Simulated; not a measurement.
# ZnSnN2 (wurtzite-type ZnSnN2, cations shuffled on the ordered cell's sites): levels of theory

Aim: for ZnSnN2 (wurtzite-type ZnSnN2, cations shuffled on the ordered cell's sites), compare levels of theory; the runs are relaxing cell and atoms and single point.

Method: DFT PBEsol, scalar-relativistic, plane waves, PAW, and further levels as typed in the inputs.

## 1. The starting structure

It takes space group P1 (No. 1, triclinic). The conventional cell has a = 5.481 Å, b = 6.737 Å, c = 11.709 Å, α = 90.00°, β = 90.00°, γ = 90.00°. Zn (site symmetry 1) is surrounded by 4 N at 2.05 to 2.07 Å. Zn (site symmetry 1) is surrounded by 4 N at 2.06 to 2.08 Å. Only part of the 32 independent sites is listed.

Coordinates:

```xyz
32
Lattice="11.7085 0.0000 0.0000 0.0000 6.7375 0.0000 0.0000 0.0000 5.4806" Properties=species:S:1:pos:R:3 pbc="T T T"
Zn    3.4134    5.8949    5.4741
Zn    5.3680    2.5262    2.7338
Zn    0.4863    4.2113    5.4741
Zn    3.4447    2.5270    5.4766
Zn    2.4096    4.2105    2.7363
Zn    8.2951    0.8426    2.7338
Zn   11.2223    2.5262    2.7338
Zn    6.3718    0.8418    5.4766
Sn    2.4409    0.8426    2.7338
Sn    5.3368    5.8957    2.7363
Sn    0.5175    0.8418    5.4766
Sn    9.2677    5.8949    5.4741
Sn    6.3405    4.2113    5.4741
Sn    9.2989    2.5270    5.4766
Sn    8.2639    4.2105    2.7363
Sn   11.1910    5.8957    2.7363
N     3.4095    2.5223    2.0736
N     2.4448    4.2152    4.8139
N     5.3719    5.8910    4.8139
N     0.4824    0.8464    2.0736
N     3.3938    5.9006    2.0473
N     2.4605    0.8369    4.7876
N     5.3876    2.5318    4.7876
N     0.4667    4.2056    2.0473
N     9.2638    2.5223    2.0736
N     8.2990    4.2152    4.8139
N    11.2262    5.8910    4.8139
N     6.3366    0.8464    2.0736
N     9.2481    5.9006    2.0473
N     8.3147    0.8369    4.7876
N    11.2419    2.5318    4.7876
N     6.3210    4.2056    2.0473
```

## 2. Relaxing cell and atoms: ZnSnN2 (wurtzite-type ZnSnN2, cations shuffled on the ordered cell's sites), no spin

input.yaml reads:

```yaml
crystal:
  lattice:
    - [11.7085462, 0.0, 0.0]
    - [0.0, 6.7374542, 0.0]
    - [0.0, 0.0, 5.48058331]
  atoms:
    - { symbol: Zn, position: [0.29153131, 0.87494525, 0.99881237] }
    - { symbol: Zn, position: [0.45846869, 0.37494525, 0.49881237] }
    - { symbol: Zn, position: [0.04153131, 0.62505475, 0.99881237] }
    - { symbol: Zn, position: [0.29420021, 0.37506264, 0.9992746] }
    - { symbol: Zn, position: [0.20579979, 0.62493736, 0.4992746] }
    - { symbol: Zn, position: [0.70846869, 0.12505475, 0.49881237] }
    - { symbol: Zn, position: [0.95846869, 0.37494525, 0.49881237] }
    - { symbol: Zn, position: [0.54420021, 0.12493736, 0.9992746] }
    - { symbol: Sn, position: [0.20846869, 0.12505475, 0.49881237] }
    - { symbol: Sn, position: [0.45579979, 0.87506264, 0.4992746] }
    - { symbol: Sn, position: [0.04420021, 0.12493736, 0.9992746] }
    - { symbol: Sn, position: [0.79153131, 0.87494525, 0.99881237] }
    - { symbol: Sn, position: [0.54153131, 0.62505475, 0.99881237] }
    - { symbol: Sn, position: [0.79420021, 0.37506264, 0.9992746] }
    - { symbol: Sn, position: [0.70579979, 0.62493736, 0.4992746] }
    - { symbol: Sn, position: [0.95579979, 0.87506264, 0.4992746] }
    - { symbol: "N", position: [0.291197975, 0.37436694, 0.37835473] }
    - { symbol: "N", position: [0.208802025, 0.62563306, 0.87835473] }
    - { symbol: "N", position: [0.458802025, 0.87436694, 0.87835473] }
    - { symbol: "N", position: [0.041197975, 0.12563306, 0.37835473] }
    - { symbol: "N", position: [0.28985791, 0.87578583, 0.37355931] }
    - { symbol: "N", position: [0.21014209, 0.12421417, 0.87355931] }
    - { symbol: "N", position: [0.46014209, 0.37578583, 0.87355931] }
    - { symbol: "N", position: [0.03985791, 0.62421417, 0.37355931] }
    - { symbol: "N", position: [0.791197975, 0.37436694, 0.37835473] }
    - { symbol: "N", position: [0.708802025, 0.62563306, 0.87835473] }
    - { symbol: "N", position: [0.958802025, 0.87436694, 0.87835473] }
    - { symbol: "N", position: [0.541197975, 0.12563306, 0.37835473] }
    - { symbol: "N", position: [0.78985791, 0.87578583, 0.37355931] }
    - { symbol: "N", position: [0.71014209, 0.12421417, 0.87355931] }
    - { symbol: "N", position: [0.96014209, 0.37578583, 0.87355931] }
    - { symbol: "N", position: [0.53985791, 0.62421417, 0.37355931] }
scf:
  occupations: { method: gaussian, width: 0.05 }
output:
  forces: true
  stress: true
  eigenvalues: true
  write_density: true
  write_potential: true
  elf: true
  volumetric_format: npy
kpoints:
  mp_grid: { grid: [2, 3, 4] }
hamiltonian:
  xc: pbesol
relax:
  f_tol: 0.003
  max_steps: 80
  cell: { stress_tol: 0.03 }
```

On the command line:

```console
dft run input.yaml --threads 8 --pin off --max-ram 32768MiB --backend cpu --events-out ev --progress --plain --runs-dir out
```

Log:

```text
Warning: RAYON_NUM_THREADS=8 ignored (pool sized by the plan → 8); use --threads N
Engine: dft, x86_64-unknown-linux-gnu
Pseudopotentials: kind: paw
Pseudopotential: Zn, paw, valence charge 12, recommended cutoff 420 eV (normal), Zn.paw
Pseudopotential: Sn, paw, valence charge 14, recommended cutoff 420 eV (normal), Sn.paw
Pseudopotential: N, paw, valence charge 5, recommended cutoff 420 eV (normal), N.paw
Functional definition: PBEsol
  exchange = pbesol_x
  correlation = pbesol_c
Crystal: 32 atoms, lattice volume = 432.340 Å³
Basis set: ecut = 420 eV, 8467 PW (Γ), exchange–correlation on 160×96×80 points (8 copies of the dense FFT grid, shifted against one another)
Bands: 176, of which v1, the nominal top of the filled ones, is band 144 counted from 1 (143 counted from 0)
Symmetry: 1 space group operations
Space group: P1 (ITA 1), of the structure as read, at distance tolerance 7.6e-5 Å
k-points: 14 of 24 (time reversal used)
Non-local potential: Zn, projectors of the file, l = 0: 2, l = 1: 2, l = 2: 3, l = 3: 1
Non-local potential: Sn, projectors of the file, l = 0: 2, l = 1: 2, l = 2: 2, l = 3: 2
Non-local potential: N, projectors of the file, l = 0: 2, l = 1: 2, l = 2: 1
PAW form: soft (Blöchl's): semilocal exchange-correlation on the pseudo side does not see the compensation charge
PAW frozen core: Zn, regenerated for the run's functional, and the local potential with it (the file was generated under x = pbe(κ = 0.804, μ = 0.2195149727645171), c = pbe(β = 0.06672455060314922))
PAW frozen core: Sn, regenerated for the run's functional, and the local potential with it (the file was generated under x = pbe(κ = 0.804, μ = 0.2195149727645171), c = pbe(β = 0.06672455060314922))
PAW frozen core: N, regenerated for the run's functional, and the local potential with it (the file was generated under x = pbe(κ = 0.804, μ = 0.2195149727645171), c = pbe(β = 0.06672455060314922))
PAW one-centre angular grid: Zn, 590 points (default); XC on 64 Gauss nodes
PAW one-centre angular grid: Sn, 590 points (default); XC on 64 Gauss nodes
PAW one-centre angular grid: N, 110 points (default); XC on 64 Gauss nodes
Initial density: superposition of atomic densities (neutral atoms: chi_scale 0, normalization atom), corrected by the library's trained network
Initial wavefunctions: pseudopotential atomic-orbital guess
Functional: x = pbesol(κ = 0.804, μ = 0.12345679012345678), c = pbesol(β = 0.046)
SCF iter   1: F=—  HF=-79897.482701 eV  |F-HF|=—  |Δ(HF+E_count)|=         —  Δρ=1.34e-2  dr2=1.07e0  ethr=1.77e-3  ⟨swp⟩=6.0  Hψ=10433  notcnv=0  defer=180
preconditioner: auto → Resta (q_TF=auto, 2.550 Å⁻¹)  ε∞=5.1  [insulator: Δε(μ)=0.062 eV  Ē_g=14.910 eV  σ=0.050 eV  W_gap=0.53  n_scr=128 (ndim 8)  ℏωp=30.3 eV  f_vac=0.008  D(μ)=4.26/eV (n_scr^D=16)  ε∞_Penn≈5.1]
SCF iter   2: F=—  HF=-79897.287884 eV  |F-HF|=—  |Δ(HF+E_count)|=   1.95e-1  Δρ=5.02e-3  dr2=1.56e-1  ethr=3.71e-4  ⟨swp⟩=2.0  Hψ=2929  notcnv=0  defer=357
preconditioner: auto → Kerker (q_TF=auto, 2.550 Å⁻¹)  [metal: Δε(μ)=0.027 eV  Ē_g=14.922 eV  σ=0.050 eV  W_gap=0.29  n_scr=128 (ndim 8)  ℏωp=30.3 eV  f_vac=0.008  D(μ)=9.29/eV (n_scr^D=56)]
SCF iter   3: F=—  HF=-79897.259947 eV  |F-HF|=—  |Δ(HF+E_count)|=   2.79e-2  Δρ=1.68e-3  dr2=1.20e-2  ethr=5.42e-5  ⟨swp⟩=2.2  Hψ=3589  notcnv=0  defer=357
SCF iter   4: F=—  HF=-79897.258765 eV  |F-HF|=—  |Δ(HF+E_count)|=   1.18e-3  Δρ=7.42e-4  dr2=2.82e-3  ethr=4.15e-6  ⟨swp⟩=2.0  Hψ=3274  notcnv=0  defer=357
SCF iter   5: F=—  HF=-79897.258279 eV  |F-HF|=—  |Δ(HF+E_count)|=   4.86e-4  Δρ=4.05e-4  dr2=1.22e-3  ethr=9.80e-7  ⟨swp⟩=2.0  Hψ=2568  notcnv=0  defer=357
SCF iter   6: F=—  HF=-79897.258121 eV  |F-HF|=—  |Δ(HF+E_count)|=   1.57e-4  Δρ=1.61e-4  dr2=2.92e-4  ethr=4.23e-7  ⟨swp⟩=2.0  Hψ=3296  notcnv=0  defer=357
SCF iter   7: F=—  HF=-79897.258105 eV  |F-HF|=—  |Δ(HF+E_count)|=   1.67e-5  Δρ=9.21e-5  dr2=1.30e-4  ethr=1.01e-7  ⟨swp⟩=2.0  Hψ=3248  notcnv=0  defer=357
SCF iter   8: F=—  HF=-79897.258091 eV  |F-HF|=—  |Δ(HF+E_count)|=   1.34e-5  Δρ=4.34e-5  dr2=5.47e-5  ethr=4.51e-8  ⟨swp⟩=2.0  Hψ=2922  notcnv=0  defer=357
SCF iter   9: F=—  HF=-79897.257944 eV  |F-HF|=—  |Δ(HF+E_count)|=   1.48e-4  Δρ=2.40e-5  dr2=1.90e-5  ethr=1.90e-8  ⟨swp⟩=2.0  Hψ=2661  notcnv=0  defer=357
SCF iter  10: F=—  HF=-79897.257942 eV  |F-HF|=—  |Δ(HF+E_count)|=   2.14e-6  Δρ=1.22e-5  dr2=3.64e-6  ethr=6.59e-9  ⟨swp⟩=2.0  Hψ=2461  notcnv=0  defer=357
SCF iter  11: F=—  HF=-79897.257941 eV  |F-HF|=—  |Δ(HF+E_count)|=   2.64e-7  Δρ=8.24e-6  dr2=1.22e-6  ethr=1.26e-9  ⟨swp⟩=2.1  Hψ=3294  notcnv=0  defer=357
SCF iter  12: F=—  HF=-79897.257941 eV  |F-HF|=—  |Δ(HF+E_count)|=   5.90e-8  Δρ=7.85e-6  dr2=4.78e-7  ethr=4.23e-10  ⟨swp⟩=2.0  Hψ=3254  notcnv=0  defer=357
SCF iter  13: F=—  HF=-79897.257941 eV  |F-HF|=—  |Δ(HF+E_count)|=   1.43e-7  Δρ=2.85e-6  dr2=1.61e-7  ethr=1.66e-10  ⟨swp⟩=2.0  Hψ=3261  notcnv=0  defer=357
SCF iter  14: F=-79897.257941 eV  HF=-79897.257941 eV  |F-HF|=3.95e-8  |Δ(HF+E_count)|=   1.69e-8  Δρ=2.11e-6  dr2=3.99e-8  ethr=3.47e-11  ⟨swp⟩=15.7  Hψ=20365  notcnv=0
SCF 1 converged in 14 iterations: F = -79897.257941 eV  dr2 = 3.99e-8
relax step   1: F+E_penalty+E_count = -79897.25794120 eV  Δ(F+E_penalty+E_count) = +0.000e0 eV  max|allowed force component| = 3.471e0 eV/Å  Δτ_max = 0.0000 Å  P = +1.318 GPa  Ω = 432.340 Å³  (14 SCF iters, dr2 threshold 1.00e-7 eV, accepted)
[... 19 lines left out ...]
relax step   2: F+E_penalty+E_count = -79898.84562643 eV  Δ(F+E_penalty+E_count) = -1.588e0 eV  max|allowed force component| = 1.187e0 eV/Å  Δτ_max = 0.1960 Å  P = -0.869 GPa  Ω = 435.391 Å³  energy of the carried Pulay correction = -9.428e-3 eV  (12 SCF iters, dr2 threshold 3.20e-6 eV, accepted)
[... 30 lines left out ...]
relax step   4: F+E_penalty+E_count = -79899.19051026 eV  Δ(F+E_penalty+E_count) = -3.766e-2 eV  max|allowed force component| = 2.010e-1 eV/Å  Δτ_max = 0.0807 Å  P = -0.294 GPa  Ω = 434.216 Å³  energy of the carried Pulay correction = -5.804e-3 eV  (9 SCF iters, dr2 threshold 3.20e-6 eV, accepted)
[... 27 lines left out ...]
relax step   6: F+E_penalty+E_count = -79899.20466017 eV  Δ(F+E_penalty+E_count) = +1.829e-5 eV  max|allowed force component| = 1.400e-2 eV/Å  Δτ_max = 0.0043 Å  P = -0.001 GPa  Ω = 433.263 Å³  energy of the carried Pulay correction = -2.860e-3 eV  (8 SCF iters, dr2 threshold 1.44e-7 eV, accepted)
[... 23 lines left out ...]
relax step   8: F+E_penalty+E_count = -79899.20748817 eV  Δ(F+E_penalty+E_count) = -2.788e-3 eV  max|allowed force component| = 2.667e-3 eV/Å  Δτ_max = 0.0000 Å  P = -0.001 GPa  Ω = 433.265 Å³  stress off target by 2.98e-2 GPa  SCF on the basis re-selected at this cell (its energy is not comparable with the rows above)  (7 SCF iters)
[... 1 line left out ...]
SCF converged after 7 iterations
Free energy (F): -79899.207488 eV
Harris-Foulkes:  -79899.207488 eV  (|F-HF|=1.16e-10)
Internal energy: -79899.205372 eV  (E = F + TS)
E sigma→0 (E₀):  -79899.206430 eV
Entropy (-TS):   -0.002116 eV (-0.066 meV/atom)
Fermi energy:    10.548056 eV
--- Per-component energies (eV) ---
  E_band       = -60.811803
  E_kinetic    = 4616.606262
  E_local      = -22762.672191  (includes V_loc(G=0)·N_el)
  E_nonlocal   = 5435.779056
  E_hartree    = 10715.955574
  E_xc         = -5054.023040
  E_vxc        = -2392.832562  (∫ρ·V_xc dr)
  E_paw        = -48856.144003  (= ΣΔE_a)
  E_vpaw       = -6389.602202  (= ΣTr[D̂ρ^β])
  E_aug_tail   = -0.001478  (compensation charges beyond the density's cutoff)
  E_ewald      = -24003.812691
  E_core_change = 9.107139  (= ΣΔE_core)
  E_smearing   = -0.002116  (= −TS)
  E_closure    = 0.000000  (closes the sum)
  Σ components = -79899.207488   (vs F -79899.207488, Δ=0.00e0)
--- Forces (eV/Å), atoms counted from 1 ---
  atom   1  Zn     0.00069119     0.00066301     0.00022724
  atom   2  Zn    -0.00022200    -0.00024588    -0.00008156
  atom   3  Zn     0.00046676    -0.00062518    -0.00100661
  atom   4  Zn    -0.00045049    -0.00031431     0.00064952
  atom   5  Zn     0.00084321     0.00039462    -0.00019842
  atom   6  Zn    -0.00088875    -0.00028882    -0.00036333
  atom   7  Zn    -0.00013425    -0.00084825     0.00032035
  atom   8  Zn    -0.00070176    -0.00038060     0.00057966
  atom   9  Sn     0.00133154     0.00043943    -0.00038918
  atom  10  Sn    -0.00266695     0.00087609     0.00019805
  atom  11  Sn     0.00029445    -0.00001981    -0.00028960
  atom  12  Sn    -0.00041192     0.00019913    -0.00035033
  atom  13  Sn    -0.00016303     0.00054106    -0.00035834
  atom  14  Sn     0.00131677     0.00020420    -0.00037331
  atom  15  Sn    -0.00122994    -0.00000507     0.00018418
  atom  16  Sn    -0.00089658     0.00019643     0.00126809
  atom  17  N      0.00041417    -0.00060813     0.00025330
  atom  18  N      0.00047967     0.00007600    -0.00017328
  atom  19  N      0.00035902     0.00005588    -0.00049163
  atom  20  N     -0.00026976    -0.00014761    -0.00001449
  atom  21  N      0.00035082     0.00021514     0.00048397
  atom  22  N      0.00091077    -0.00013919    -0.00017775
  atom  23  N     -0.00001825     0.00036278     0.00001006
  atom  24  N     -0.00006316     0.00014818    -0.00019811
  atom  25  N      0.00025045    -0.00018163    -0.00012006
  atom  26  N      0.00051557     0.00017499    -0.00028775
  atom  27  N      0.00028202     0.00054243    -0.00042981
  atom  28  N     -0.00000730    -0.00034736     0.00047522
  atom  29  N     -0.00077003     0.00037436     0.00026457
  atom  30  N      0.00051678    -0.00051768    -0.00050755
  atom  31  N     -0.00101284    -0.00012375     0.00064118
  atom  32  N      0.00087719    -0.00067072     0.00025476
  max |Σ_I F_I| component: 6.62e-6 eV/Å
--- Stress (GPa, compression-positive) ---
       -0.029463      -0.001810      -0.003402
       -0.001810       0.012448       0.004609
       -0.003402       0.004609       0.012794
  P = ⅓ Tr σ = -0.0014 GPa (-0.014 kbar)
--- Band table (eV; the first three rows and the last of 14) ---
[... 4 lines left out ...]
--- Relaxed structure (7 steps of the walk, 7 accepted, 1 SCFs on fresh bases) ---
  F+E_penalty+E_count = -79899.20748817 eV   max|allowed force component| = 2.667e-3 eV/Å   (the final SCF, on the basis selected at the relaxed cell)
  cell:  # Å, volume = 433.2647 Å³
    - [11.660613711145459, -0.006355512525084403, -0.01052201611306439]
    - [-0.0036571555361230514, 6.764749467811415, 0.004165357440413746]
    - [-0.004925187543506619, 0.0033883107462334802, 5.492636250990511]
  atoms:
    - { symbol: Zn, position: [0.28457536450874965, 0.8625797488534179, 0.9963420027461978] }
    - { symbol: Zn, position: [0.45150978718817164, 0.3628364786577583, 0.49964413000530256] }
    - { symbol: Zn, position: [0.061098052905800775, 0.6167182793281474, 1.0105189742969345] }
    - { symbol: Zn, position: [0.28996457283363536, 0.39014447682671743, 0.9969976822824477] }
    - { symbol: Zn, position: [0.21239464671438715, 0.6187149368428022, 0.51095535508746] }
    - { symbol: Zn, position: [0.6981428920744697, 0.13074472774697224, 0.5050537101201096] }
    - { symbol: Zn, position: [0.9632196604197419, 0.38226214910978346, 0.5035361817552688] }
    - { symbol: Zn, position: [0.531959089895452, 0.13030412591726648, 1.0116851960380564] }
    - { symbol: Sn, position: [0.21845224796798962, 0.13807677834793677, 0.49435437261310994] }
    - { symbol: Sn, position: [0.4543880886460395, 0.8908466360233984, 0.49907020721735496] }
    - { symbol: Sn, position: [0.04917830618032505, 0.1337909983553989, 0.9936119568931845] }
    - { symbol: Sn, position: [0.7898962486725526, 0.8854778531783537, 0.9996731797896776] }
    - { symbol: Sn, position: [0.5204033291133068, 0.6146889153435302, 0.9926289090812911] }
    - { symbol: Sn, position: [0.7961732168447392, 0.36599627389073935, 1.0055987406912106] }
    - { symbol: Sn, position: [0.7054658288273628, 0.6178927643301161, 0.49059354791351817] }
    - { symbol: Sn, position: [0.969751771998173, 0.8570086641873798, 0.497539194073784] }
    - { symbol: N, position: [0.29351113624571734, 0.3851869496384633, 0.363212104342882] }
    - { symbol: N, position: [0.21057028338266723, 0.626587825689267, 0.8677006459400312] }
    - { symbol: N, position: [0.45888884690221865, 0.8799514365599325, 0.8780150037998637] }
    - { symbol: N, position: [0.04129442229740351, 0.12457832921226558, 0.37714998166705044] }
    - { symbol: N, position: [0.28919150326004095, 0.8751198205558632, 0.3691456812300282] }
    - { symbol: N, position: [0.212810091991378, 0.12580575269057556, 0.874139444659882] }
    - { symbol: N, position: [0.45642345946387725, 0.36297592339389184, 0.8649594317070994] }
    - { symbol: N, position: [0.044814679110188584, 0.6130467206235315, 0.3714449847661237] }
    - { symbol: N, position: [0.7920807939339236, 0.369808770473738, 0.38432890593227564] }
    - { symbol: N, position: [0.7067598080092815, 0.6239475151953231, 0.8783007466551667] }
    - { symbol: N, position: [0.9590004675005316, 0.8750205570369115, 0.8807555822963271] }
    - { symbol: N, position: [0.5432612152156038, 0.12913003880850923, 0.3736502352764504] }
    - { symbol: N, position: [0.7930381259392904, 0.8753357881027242, 0.38296772895116654] }
    - { symbol: N, position: [0.7038482077663782, 0.1277843926651622, 0.8760901699152187] }
    - { symbol: N, position: [0.9599700811483878, 0.3803844146353221, 0.8749369117023427] }
    - { symbol: N, position: [0.5379637730422149, 0.6272519577788012, 0.37540718055318123] }
```

Run time: 3 min. Hardware: 8 threads of Intel Xeon Platinum 8259CL at 2.50GHz (Skylake/Cascade Lake), shared host; peak memory 3.4 GiB.

The steps of the relaxation:

| step | E - E(step 1) (eV/cell) | largest force component (eV/Å) | pressure (GPa) | volume (Å³) |
| --- | --- | --- | --- | --- |
| 1 | 0.0000 | 3.4706 | 1.32 | 432.34 |
| 2 | -1.5877 | 1.1867 | -0.87 | 435.39 |
| 3 | -1.8949 | 0.3626 | -0.02 | 432.48 |
| 4 | -1.9326 | 0.2010 | -0.29 | 434.22 |
| 5 | -1.9467 | 0.0479 | 0.06 | 433.07 |
| 6 | -1.9467 | 0.0140 | 0.00 | 433.26 |
| 7 | -1.9468 | 0.0025 | 0.00 | 433.26 |
| 8 | -1.9495 | 0.0027 | 0.00 | 433.26 |

Step 1 is the start. Step 8 repeats the geometry before it on a plane-wave basis chosen anew for that cell, so its energy need not be comparable with the rows above.

|  | before | after | change |
| --- | --- | --- | --- |
| a (Å) | 11.709 | 11.661 | -0.4 % |
| b (Å) | 6.737 | 6.765 | +0.4 % |
| c (Å) | 5.481 | 5.493 | +0.2 % |
| α (°) | 90.00 | 89.93 | -0.1 % |
| β (°) | 90.00 | 90.10 | +0.1 % |
| γ (°) | 90.00 | 90.06 | +0.1 % |
| volume (Å³/atom) | 13.51 | 13.54 | +0.2 % |
| shortest distance (Å) | 2.048 | 1.914 | -6.6 % |
| space group (0.01 Å) | P1 | P1 | same |

Density in a lattice plane of the grid's cell (edges 11.66 and 5.49 Å, at 0.125 of the third edge), which holds Zn and Sn and N.

Ten even steps from ' ' (0.03 e/Å³) to '@' (34.12 e/Å³):
```
  ..      ..                                    
                                                
                                                
                                  ..            
          ==::                  --@@            
  ..      ..              ..                    
                                                
                                                
                          ..                    
..==::                  --@@                    
```
Columns run along the first of these edges and rows up along the second, over one cell in 24 and 10 even steps from the bottom left corner. Atoms in the plane (fractional): Zn at (0.70, 0.51), Zn at (0.53, 0.01), Sn at (0.22, 0.49), Sn at (0.05, 0.99), N at (0.04, 0.38), N at (0.21, 0.87), N at (0.54, 0.37), N at (0.70, 0.88).

ELF in the same plane.

Ten even steps from '0' (0.00) to '9' (0.81):
```
211492981001111792862012
233697961001111798951001
001356520000000245520000
232221231011232210110001
999310032114898200010015
929621231017819511110017
989623210016989621100016
565210000002455200000003
312222210012101123321012
100389950012000299842113
```
Columns run along the first of these edges and rows up along the second, over one cell in 24 and 10 even steps from the bottom left corner. Atoms in the plane (fractional): Zn at (0.70, 0.51), Zn at (0.53, 0.01), Sn at (0.22, 0.49), Sn at (0.05, 0.99), N at (0.04, 0.38), N at (0.21, 0.87), N at (0.54, 0.37), N at (0.70, 0.88).

Both are smooth fields of the valence electrons: close to the nuclei they are not physical.

Maxima of ELF outside the ion cores: 0.88 in the shell around N, 0.7 Å from N; 0.87 on the N–Zn line, 0.7 Å from N; 0.84 on the N–Sn line, 0.7 Å from N.

[end of part 1 of 2]
